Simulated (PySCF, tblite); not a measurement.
# C₄H₈GeOSi: geometry, infrared bands and NMR shifts

What infrared bands and NMR shifts should C₄H₈GeOSi (`C=[C]1[SiH2]OC=[CH][GeH2]1`) show?

The runs use tblite 0.8.0 and PySCF 2.14.0, with density-fitted response routines of our own; the level of theory stands in each step. All values are computed, except where a source is named. Atoms are numbered from 0 throughout.

### 1 Starting geometry

15 atoms, charge 0, multiplicity 1; geometry from: force field or distance geometry start.

Bonds of the start (Å): C0–C1 1.32, C1–Si2 1.85, Si2–O3 1.71, O3–C4 1.40, C4–C5 1.31, C5–Ge6 1.91, Ge6–C1 1.95, C0–H7 1.09, C0–H8 1.09, Si2–H9 1.48, Si2–H10 1.45, C4–H11 1.11, C5–H12 1.07, Ge6–H13 1.54, Ge6–H14 1.55.

### 2 Optimising the geometry with GFN2-xTB

The job: settings as JSON, then the geometry in Å.

```
{"job": {"kind": "relax", "xc": "GFN2-xTB", "basis": "xTB"}, "charge": 0, "multiplicity": 1}
C     -2.378600     0.200200     0.219700
C     -1.084800     0.134800    -0.018500
Si    -0.050500     1.589000    -0.489200
O      1.460400     1.000500    -1.044800
C      2.182900     0.154200    -0.202300
C      1.691400    -0.926600     0.356000
Ge    -0.105400    -1.541200     0.141700
H     -2.977700    -0.665400     0.511400
H     -2.910000     1.153100     0.128900
H     -0.668400     2.260900    -1.649700
H      0.021500     2.484200     0.646600
H      3.249900     0.357200     0.026900
H      2.332400    -1.497300     0.993600
H     -0.284800    -2.431100    -1.103900
H     -0.482700    -2.264400     1.461700
```

On the command line:

```console
$ OMP_NUM_THREADS=1 python probes_run.py task.json out
```

One launch serves the whole session: the jobs run in the order shown.

Log:

```text
step      E/eV     max force
  0    -552.81932    1.846
  1    -552.94537    1.081
  2    -553.02864    0.795
  3    -553.07329    0.837
  4    -553.15415    0.463
  5    -553.17053    0.345
  6    -553.19375    0.421
  7    -553.21238    0.399
  8    -553.22980    0.373
  9    -553.23936    0.257
 10    -553.24595    0.197
 11    -553.25067    0.209
 12    -553.25503    0.247
 13    -553.25903    0.189
 14    -553.26240    0.177
 15    -553.26529    0.162
 16    -553.26773    0.161
 17    -553.26961    0.133
 18    -553.27148    0.112
 19    -553.27370    0.123
 20    -553.27617    0.161
 21    -553.27859    0.171
 22    -553.28087    0.131
 23    -553.28324    0.136
 24    -553.28578    0.136
 25    -553.28818    0.126
 26    -553.29000    0.108
 27    -553.29123    0.082
 28    -553.29221    0.089
 29    -553.29319    0.076
 30    -553.29415    0.077
 31    -553.29509    0.093
 32    -553.29618    0.118
 33    -553.29760    0.133
 34    -553.29943    0.148
 35    -553.30157    0.159
 36    -553.30358    0.115
 37    -553.30514    0.108
 38    -553.30627    0.075
 39    -553.30719    0.085
 40    -553.30815    0.096
 41    -553.30924    0.122
 42    -553.31037    0.132
 43    -553.31170    0.100
 44    -553.31300    0.059
 45    -553.31352    0.083
 46    -553.31461    0.102
 47    -553.31551    0.107
 48    -553.31654    0.089
 49    -553.31741    0.082
 50    -553.31804    0.080
 51    -553.31883    0.079
 52    -553.31951    0.069
 53    -553.32021    0.039
 54    -553.32036    0.032
 55    -553.32047    0.025
 56    -553.32057    0.026
 57    -553.32067    0.031
 58    -553.32081    0.023
 59    -553.32088    0.015
 60    -553.32092    0.013
 61    -553.32093    0.011
 62    -553.32096    0.012
 63    -553.32099    0.016
 64    -553.32101    0.011
 65    -553.32103    0.009
```

The steps of the relaxation: (not every step is listed)

```csv
step,energy from step 0 (eV),largest force (eV/Å)
0,0.0000,1.8456
1,-0.1261,1.0806
2,-0.2093,0.7954
3,-0.2540,0.8367
4,-0.3348,0.4628
5,-0.3512,0.3450
6,-0.3744,0.4207
7,-0.3931,0.3991
8,-0.4105,0.3727
13,-0.4397,0.1892
18,-0.4522,0.1117
23,-0.4639,0.1364
28,-0.4729,0.0888
33,-0.4783,0.1334
38,-0.4870,0.0748
43,-0.4924,0.0996
48,-0.4972,0.0894
53,-0.5009,0.0394
58,-0.5015,0.0231
60,-0.5016,0.0126
61,-0.5016,0.0109
62,-0.5016,0.0124
63,-0.5017,0.0158
64,-0.5017,0.0112
65,-0.5017,0.0095
```

Close pairs (by a distance rule), those that changed most:

```csv
bond,before (Å),after (Å),change (Å)
Si2–O3,1.714,1.631,-0.083
O3–C4,1.396,1.337,-0.059
Ge6–H14,1.552,1.510,-0.042
C1–Si2,1.846,1.886,+0.040
Ge6–H13,1.541,1.512,-0.030
C5–Ge6,1.911,1.939,+0.028
C4–H11,1.110,1.089,-0.021
C4–C5,1.312,1.330,+0.018
```

The next job starts from the end point, and lists it.

### 3 Infrared spectrum with GFN2-xTB

The job: settings as JSON, then the geometry in Å.

```
{"job": {"kind": "ir", "xc": "GFN2-xTB", "basis": "xTB"}, "charge": 0, "multiplicity": 1}
C     -2.468557     0.204335     0.214868
C     -1.156183     0.149188     0.023565
Si    -0.080242     1.625143    -0.445891
O      1.504803     1.319540    -0.215362
C      2.222336     0.205440    -0.037984
C      1.761127    -1.027154     0.156371
Ge    -0.117331    -1.502773     0.225790
H     -3.048425    -0.666913     0.486265
H     -3.024547     1.125162     0.107623
H     -0.228624     1.913038    -1.875383
H     -0.297828     2.766677     0.437028
H      3.289700     0.418141    -0.059760
H      2.498678    -1.804894     0.290121
H     -0.426146    -2.513565    -0.854855
H     -0.433174    -2.203375     1.525690
```

Log:

```text
mode    cm-1     km/mol
  1     -16.1      0.02
  2      68.0      3.00
  3     206.6      4.49
  4     238.1      4.15
  5     266.8      1.79
  6     279.1      4.79
  7     299.7      2.06
  8     411.3     13.52
  9     452.1      4.33
 10     533.5    168.45
 11     543.7     50.29
 12     602.6      8.47
 13     606.3     30.27
 14     616.6     84.59
 15     673.3     18.29
 16     678.5     10.45
 17     727.1     36.69
 18     749.1    145.34
 19     754.0     34.14
 20     774.3    319.25
 21     800.6    318.05
 22     850.8    232.04
 23     900.3      0.78
 24     924.3     23.44
 25    1099.8     11.15
 26    1103.0    201.14
 27    1254.6    135.19
 28    1321.2      4.44
 29    1419.6      2.85
 30    1635.0    228.42
 31    1650.3     37.60
 32    1897.4    348.82
 33    1949.7    514.53
 34    2230.5    336.16
 35    2290.0    276.87
 36    2971.1     66.66
 37    3042.1     41.46
 38    3055.9     35.57
 39    3058.8     44.48
```

Which atoms move in the most intense modes:

```csv
cm⁻¹,km/mol,atoms
774,319.2,"H10 34 %, H9 29 %, C1 12 %"
801,318.1,"Si2 32 %, C1 23 %"
851,232.0,"H14 49 %, H13 48 %"
1635,228.4,"C4 52 %, C5 40 %"
1897,348.8,"H13 59 %, H14 40 %"
1950,514.5,"H14 59 %, H13 40 %"
2230,336.2,H9 96 %
2290,276.9,H10 96 %
```

### 4 Nuclear shieldings: PBE0/pcSseg-1

The job, as its differences from that of step 3:

```diff
@@ -1,2 +1,2 @@
-{"job": {"kind": "ir", "xc": "GFN2-xTB", "basis": "xTB"}, "charge": 0, "multiplicity": 1}
+{"job": {"kind": "nmr", "xc": "PBE0", "basis": "pcSseg-1"}, "charge": 0, "multiplicity": 1}
 C     -2.468557     0.204335     0.214868
```

Method: GIAO PBE0/pcSseg-1 NMR shielding, non-relativistic, gas phase.

Log:

```text
coarse grid: 59504 points
cycle   1  E = -2597.9043324812  dE =  2.985e-01  |g| = 1.065e+00  |ddm| = 3.783e+00
cycle   2  E = -2597.8178788058  dE =  8.645e-02  |g| = 1.233e+00  |ddm| = 1.380e+00
cycle   3  E = -2598.0213858410  dE = -2.035e-01  |g| = 1.860e-01  |ddm| = 9.703e-01
cycle   4  E = -2598.0264093111  dE = -5.023e-03  |g| = 8.442e-02  |ddm| = 1.962e-01
cycle   5  E = -2598.0277582921  dE = -1.349e-03  |g| = 1.687e-02  |ddm| = 7.373e-02
cycle   6  E = -2598.0278224559  dE = -6.416e-05  |g| = 5.019e-03  |ddm| = 1.519e-02
cycle   7  E = -2598.0278275263  dE = -5.070e-06  |g| = 8.620e-04  |ddm| = 4.659e-03
final grid: 123984 points
cycle   8  E = -2598.0278213403  dE =  7.925e-08  |g| = 1.134e-03  |ddm| = 2.680e-03
cycle   9  E = -2598.0278208208  dE =  5.195e-07  |g| = 1.847e-03  |ddm| = 2.586e-03
cycle  10  E = -2598.0278216627  dE = -8.419e-07  |g| = 2.257e-04  |ddm| = 1.562e-03
cycle  11  E = -2598.0278216743  dE = -1.166e-08  |g| = 4.374e-05  |ddm| = 2.288e-04
cycle  12  E = -2598.0278216747  dE = -3.270e-10  |g| = 5.625e-06  |ddm| = 3.910e-05
converged SCF energy = -2598.0278216747

GIAO shielding tensors (ppm)
atom      isotropic    diamagn.    paramagn.     s11        s22        s33       span
  0 C       34.431     250.960    -216.529    -91.371     31.909    162.754    254.124
  1 C       40.042     267.947    -227.905    -58.165     -4.360    182.650    240.815
  2 Si     384.564     881.135    -496.570    351.028    363.561    439.104     88.076
  3 O      225.694     396.502    -170.808    145.139    213.779    318.164    173.025
  4 C       25.128     245.230    -220.102    -97.154     65.746    106.793    203.947
  5 C       91.740     261.843    -170.103     -9.387    117.348    167.258    176.645
  6 Ge    1535.366    2754.302   -1218.937   1459.502   1511.774   1634.820    175.319
  7 H       24.788      30.362      -5.574     20.856     23.330     30.179      9.323
  8 H       24.839      29.767      -4.928     21.270     23.951     29.296      8.027
  9 H       26.310      29.256      -2.946     22.651     24.972     31.308      8.657
 10 H       26.463      29.468      -3.005     22.511     25.234     31.645      9.135
 11 H       24.442      27.414      -2.972     20.535     24.332     28.460      7.925
 12 H       27.079      30.793      -3.714     24.395     27.467     29.375      4.980
 13 H       27.153      29.240      -2.087     20.830     21.782     38.848     18.017
 14 H       27.265      29.388      -2.122     20.974     21.922     38.899     17.925
```

Run time: 30 s. Hardware: 1 thread of Arm Neoverse V1, shared host; peak memory 0.98 GiB.

Shifts follow as δ = σ(reference) − σ, with reference shieldings (ppm) from runs at the same level and on the same kind of geometry: 1H TMS 31.72, 13C TMS 186.9, 29Si TMS 349.2, 17O H2O 336.1, 73Ge GeMe4 1331. The references are single molecules in the gas phase, so shifts against H2O, NH3, PH3, H3PO4 or CFCl3 are not on the usual liquid scales and can be off by tens of ppm. Atoms listed in one row are averaged.

```csv
atoms,environment,σ (ppm),δ (ppm)
C4,alkene carbon bearing oxygen,25.1,161.8
C0,terminal =CH2 carbon,34.4,152.5
C1,fully substituted alkene carbon,40.0,146.9
C5,β carbon of an enol-ether or enamine type C=C,91.7,95.2
H11,hydrogen on an alkene carbon bearing oxygen,24.44,7.27
H7,hydrogen on a terminal =CH2 carbon,24.79,6.93
H8,hydrogen on a terminal =CH2 carbon,24.84,6.88
"H9, H10","hydrogen on a silicon bonded to C, O, in a 6-membered ring",26.39,5.33
H12,hydrogen on a β carbon of an enol-ether or enamine type C=C,27.08,4.64
"H13, H14","hydrogen on a germanium bonded to 2 C, in a 6-membered ring",27.21,4.51
Si2,"silicon bonded to C, O, 2 H, in a 6-membered ring",384.6,-35.4
O3,"oxygen bonded to C, Si, in a 6-membered ring",225.7,110.4
Ge6,"germanium bonded to 2 C, 2 H, in a 6-membered ring",1535,-204
```

The run also stored atomic charges by several schemes (e):

```csv
atoms,Mulliken,IAO,Hirshfeld,ESP fit
C0,-0.06,-0.26,-0.08,-0.43
C1,-0.83,-0.52,-0.18,-0.23
Si2,0.95,1.01,0.40,0.68
O3,-0.59,-0.59,-0.20,-0.39
C4,0.25,0.09,0.04,0.22
C5,-0.55,-0.50,-0.19,-0.64
Ge6,0.62,0.63,0.32,0.63
```

Mayer bond orders: C0–C1 1.98, C1–Si2 0.83, Si2–O3 0.90, O3–C4 1.00, C4–C5 1.81, C5–Ge6 0.89, Ge6–C1 0.84.

Ring of atoms C1, Si2, O3, C4, C5, Ge6: NICS(0) 0.6, NICS(1) -0.2, NICS(1)zz 3.9 ppm (means of both faces).

### 5 Summary of results

| quantity | value |
| --- | --- |
| strongest single infrared mode (GFN2-xTB) | 1950 cm⁻¹, 515 km/mol |
| zero-point energy (GFN2-xTB) | 61.4 kcal/mol |
| 13C shifts against TMS (PBE0/pcSseg-1) | 161.8, 152.5, 146.9, 95.2 ppm |
| 1H shifts against TMS (PBE0/pcSseg-1, means over atoms taken as alike) | 7.27, 6.93, 6.88, 5.33, 4.64, 4.51 ppm |
| 29Si shifts against TMS (PBE0/pcSseg-1) | -35.4 ppm |
| 17O shifts against H2O (PBE0/pcSseg-1) | 110.4 ppm |
| 73Ge shifts against GeMe4 (PBE0/pcSseg-1) | -204 ppm |

Over 65 steps the energy fell by 0.502 eV; of the close pairs, Si2–O3 changed most, 1.714 to 1.631 Å. The lowest mode is slightly imaginary (16i cm⁻¹), a soft motion within the noise of the Hessian, so the minimum is not strictly shown. The strongest single mode, at 1950 cm⁻¹, moves mainly H14 and H13. GFN2-xTB is a fitted tight-binding method: band positions and strengths are rough. Its intensities can rank the bands wrongly. The most deshielded hydrogen is H11 (hydrogen on an alkene carbon bearing oxygen), at 7.27 ppm: olefinic region. At PBE0/pcSseg-1: The widest tensor belongs to C0: span 254 ppm, with a paramagnetic part of -217 ppm. Spin-orbit coupling is left out, which matters for shieldings and couplings at and beside the heavy atoms.
